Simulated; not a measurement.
**Two structures of Se: comparison of enthalpies under pressure in Python**

Wanted for two structures of Se: a comparison of enthalpies under pressure.

Program: an electronic-structure code, driven from Python. Level of theory: DFT r2SCAN, plane waves, PAW. These are calculated values, not measurements.

## 1. The structure

Se Pm-3m: The structure is cubic, space group Pm-3m (No. 221). Conventional cell: a = 2.850 Å, b = 2.850 Å, c = 2.850 Å, α = 90.00°, β = 90.00°, γ = 90.00°. Se (site symmetry m-3m) has 6 Se at 2.85 Å as nearest neighbours.

Se Im-3m: Symmetry: Im-3m, No. 229, cubic system. Conventional cell: a = 3.470 Å, b = 3.470 Å, c = 3.470 Å, α = 90.00°, β = 90.00°, γ = 90.00°. Around Se (site symmetry m-3m) lie 8 Se at 3.01 Å.

The script holds or builds the structure itself.

## 2. Script

File transition_se.py:

```python
'''Enthalpies of two structures of Se under pressure.'''

import csv

import dft as az
import numpy as np


def sc(A, a):
    return (
        az.Lattice.cubic(a)
        .space_group(221)
        .atom(A, [0, 0, 0])
    )


def bcc(first, a):
    return (
        az.Lattice.bcc(a)
        .space_group(229)
        .atom(first, [0, 0, 0])
        .primitive()
    )


def ground_state(name, crystal, pressure=0.0):
    calc = (
        crystal.calculation()
        .functional('r2scan')
        .basis(23 * az.Ha)
        .kpoints(spacing=0.27)
        .occupations('gaussian', width=0.05)
    )
    calc = calc.relax(force_tolerance=0.03, max_steps=40, cell=True, pressure=pressure)
    return calc.run(threads=1)


def volume_per_atom(outcome):
    return abs(np.linalg.det(outcome.lattice.cell_ang)) / len(outcome.lattice.sites)

phases = {}
phases['sc'] = sc('Se', 2.85)
phases['bcc'] = bcc('Se', 3.47)

# enthalpy per atom at each pressure
pressures = [0, 20, 40, 60]
enthalpy, volume = {name: [] for name in phases}, {name: [] for name in phases}
for p in pressures:
    for name, crystal in phases.items():
        o = ground_state(name, crystal, pressure=p)
        volume[name].append(volume_per_atom(o))
        enthalpy[name].append(o.report['energy_sigma0_ev'] / len(o.lattice.sites) + p * volume[name][-1] / 160.21766)
gap = np.array(enthalpy['bcc']) - np.array(enthalpy['sc'])
rows = [(p, va, vb, 1000 * d) for p, va, vb, d in zip(pressures, volume['sc'], volume['bcc'], gap)]
with open('transition.csv', 'w', newline='') as handle:
    writer = csv.writer(handle)
    writer.writerow(['P (GPa)', 'V sc (A^3/atom)', 'V bcc (A^3/atom)', 'H(bcc) - H(sc) (meV/atom)'])
    writer.writerows([round(v, 4) if isinstance(v, float) else v for v in row] for row in rows)
print(open('transition.csv').read())
crossings = [p0 - g0 * (p1 - p0) / (g1 - g0) for p0, p1, g0, g1 in zip(pressures, pressures[1:], gap, gap[1:]) if g0 * g1 < 0]
print('crossing near', [round(float(p), 1) for p in crossings], 'GPa') if crossings else print('no crossing in this range')
```

## 3. What the engine is handed

The engine receives this input (first run):

```yaml
crystal:
  lattice:
    bravais: cubic
    a: 2.85
  space_group: 221
  atoms:
    - { symbol: Se, position: [0.0, 0.0, 0.0] }
basis:
  ecutwfc: 625.861883657724
kpoints:
  mp_grid:
    kspacing: 0.27
hamiltonian:
  xc: r2scan
scf:
  occupations:
    method: gaussian
    width: 0.05
relax:
  f_tol: 0.03
  max_steps: 40
  cell:
    p_target: 0.0
```

## 4. Launch

The run is started by

```
$ python transition_se.py
```

Output:

```text
P (GPa),V sc (A^3/atom),V bcc (A^3/atom),H(bcc) - H(sc) (meV/atom)
0,22.4925,20.1527,497.9917
20,18.7846,16.9624,247.2618
40,16.7854,15.275,39.7463
60,15.5368,14.0975,-143.9987

crossing near [44.3] GPa
```

Wall time 69 s (1 thread of Arm Neoverse V2, shared host); peak memory 0.45 GiB.

## 5. What each run gave

From the records of these 8 runs:

| run | space group at the end | pressure asked (GPa) | energy from run 1 (meV/atom) | final volume (Å³/atom) | pressure (GPa) | SCF cycles in all | CPU time (s) |
| --- | --- | --- | --- | --- | --- | --- | --- |
| 1 | Pm-3m | 0 | 0.00 | 22.49 | -0.03 | 20 | 5.5 |
| 2 | Im-3m | 0 | 497.99 | 20.15 | 0.00 | 25 | 8.1 |
| 3 | Pm-3m | 20 | 191.67 | 18.78 | 20.00 | 30 | 7.8 |
| 4 | Im-3m | 20 | 666.40 | 16.96 | 19.99 | 31 | 9.6 |
| 5 | Pm-3m | 40 | 558.86 | 16.79 | 39.99 | 30 | 7.6 |
| 6 | Im-3m | 40 | 975.70 | 15.27 | 40.00 | 30 | 9.4 |
| 7 | Pm-3m | 60 | 945.48 | 15.54 | 59.98 | 33 | 8.2 |
| 8 | Im-3m | 60 | 1340.48 | 14.10 | 60.00 | 36 | 11 |

Energies are extrapolated to zero smearing width, as in the script. 

Enthalpy H = E + pV of the second structure less the first:

| pressure (GPa) | ΔH (meV/atom) |
| --- | --- |
| 0 | 498.0 |
| 20 | 247.3 |
| 40 | 39.7 |
| 60 | -144.0 |

## 6. How the relaxation of run 1 went

The steps of the relaxation:

```csv
step,E - E(step 1) (eV/cell),largest force component (eV/Å),pressure (GPa),volume (Å³)
1,0.0000,0.0000,-2.05,23.15
2,-0.0023,0.0000,1.52,22.03
3,-0.0044,0.0000,-0.03,22.49
4,-0.0044,0.0000,-0.03,22.49
```

Step 1 is the start.

«Before» is this run's own start, a guessed cell, not the cell at zero pressure.

|  | before | after | change |
| --- | --- | --- | --- |
| a (Å) | 2.850 | 2.823 | -1.0 % |
| b (Å) | 2.850 | 2.823 | -1.0 % |
| c (Å) | 2.850 | 2.823 | -1.0 % |
| volume (Å³/atom) | 23.15 | 22.49 | -2.8 % |
| shortest distance (Å) | 2.850 | 2.823 | -1.0 % |
| space group (0.01 Å) | Pm-3m | Pm-3m | same |

The run keeps the 48 symmetry operations of the start, so it could not have lowered the symmetry.

## 7. The relaxation of run 4, step by step

The steps of the relaxation:

```csv
step,E - E(step 1) (eV/cell),largest force component (eV/Å),pressure (GPa),volume (Å³)
1,0.0000,0.0000,-2.34,20.89
2,0.0640,0.0000,11.53,17.98
3,0.2159,0.0000,23.91,16.58
4,0.1589,0.0000,19.68,17.00
5,0.1630,0.0000,19.99,16.96
6,0.1631,0.0000,19.99,16.96
```

Step 1 is the start.

Lengths and angles in the start's conventional setting:

«Before» is this run's own start, a guessed cell, not the cell at zero pressure.

|  | before | after | change |
| --- | --- | --- | --- |
| a (Å) | 3.470 | 3.237 | -6.7 % |
| b (Å) | 3.470 | 3.237 | -6.7 % |
| c (Å) | 3.470 | 3.237 | -6.7 % |
| volume (Å³/atom) | 20.89 | 16.96 | -18.8 % |
| shortest distance (Å) | 3.005 | 2.804 | -6.7 % |
| space group (0.01 Å) | Im-3m | Im-3m | same |

Forces and stress were held to the start's 48 operations: a distortion of lower symmetry was not tested.

Under a set pressure the enthalpy E + pV is minimised, so E itself may rise.

## 8. Results

| quantity | value |
| --- | --- |
| runs compared | 8 |
| crossing of the enthalpies | near 44 GPa |

What this shows: The order turns near 44 GPa, to Im-3m, the denser one there. Temperature and kinetics are left out, and mesh and smearing can move the crossing. In run 1, the volume shrank by 2.8 % over 2 moves, and the space group stayed Pm-3m. In run 4, over 4 moves the cell shrank by 18.8 % in volume under the 20 GPa asked, and the space group stayed Im-3m. Reading the output:
- Total energies depend on the potentials; only differences at equal settings carry meaning.
- At a fixed pressure a relaxation lowers the enthalpy F + PV, while F alone can rise.
- Only these two structures are compared, at zero temperature and with their symmetry kept; either may be hypothetical, and another phase may be lower than both. Differences under about 10 meV an atom lie within the error of mesh and functional.
- The cells are prototypes set up for this calculation and needn't exist.
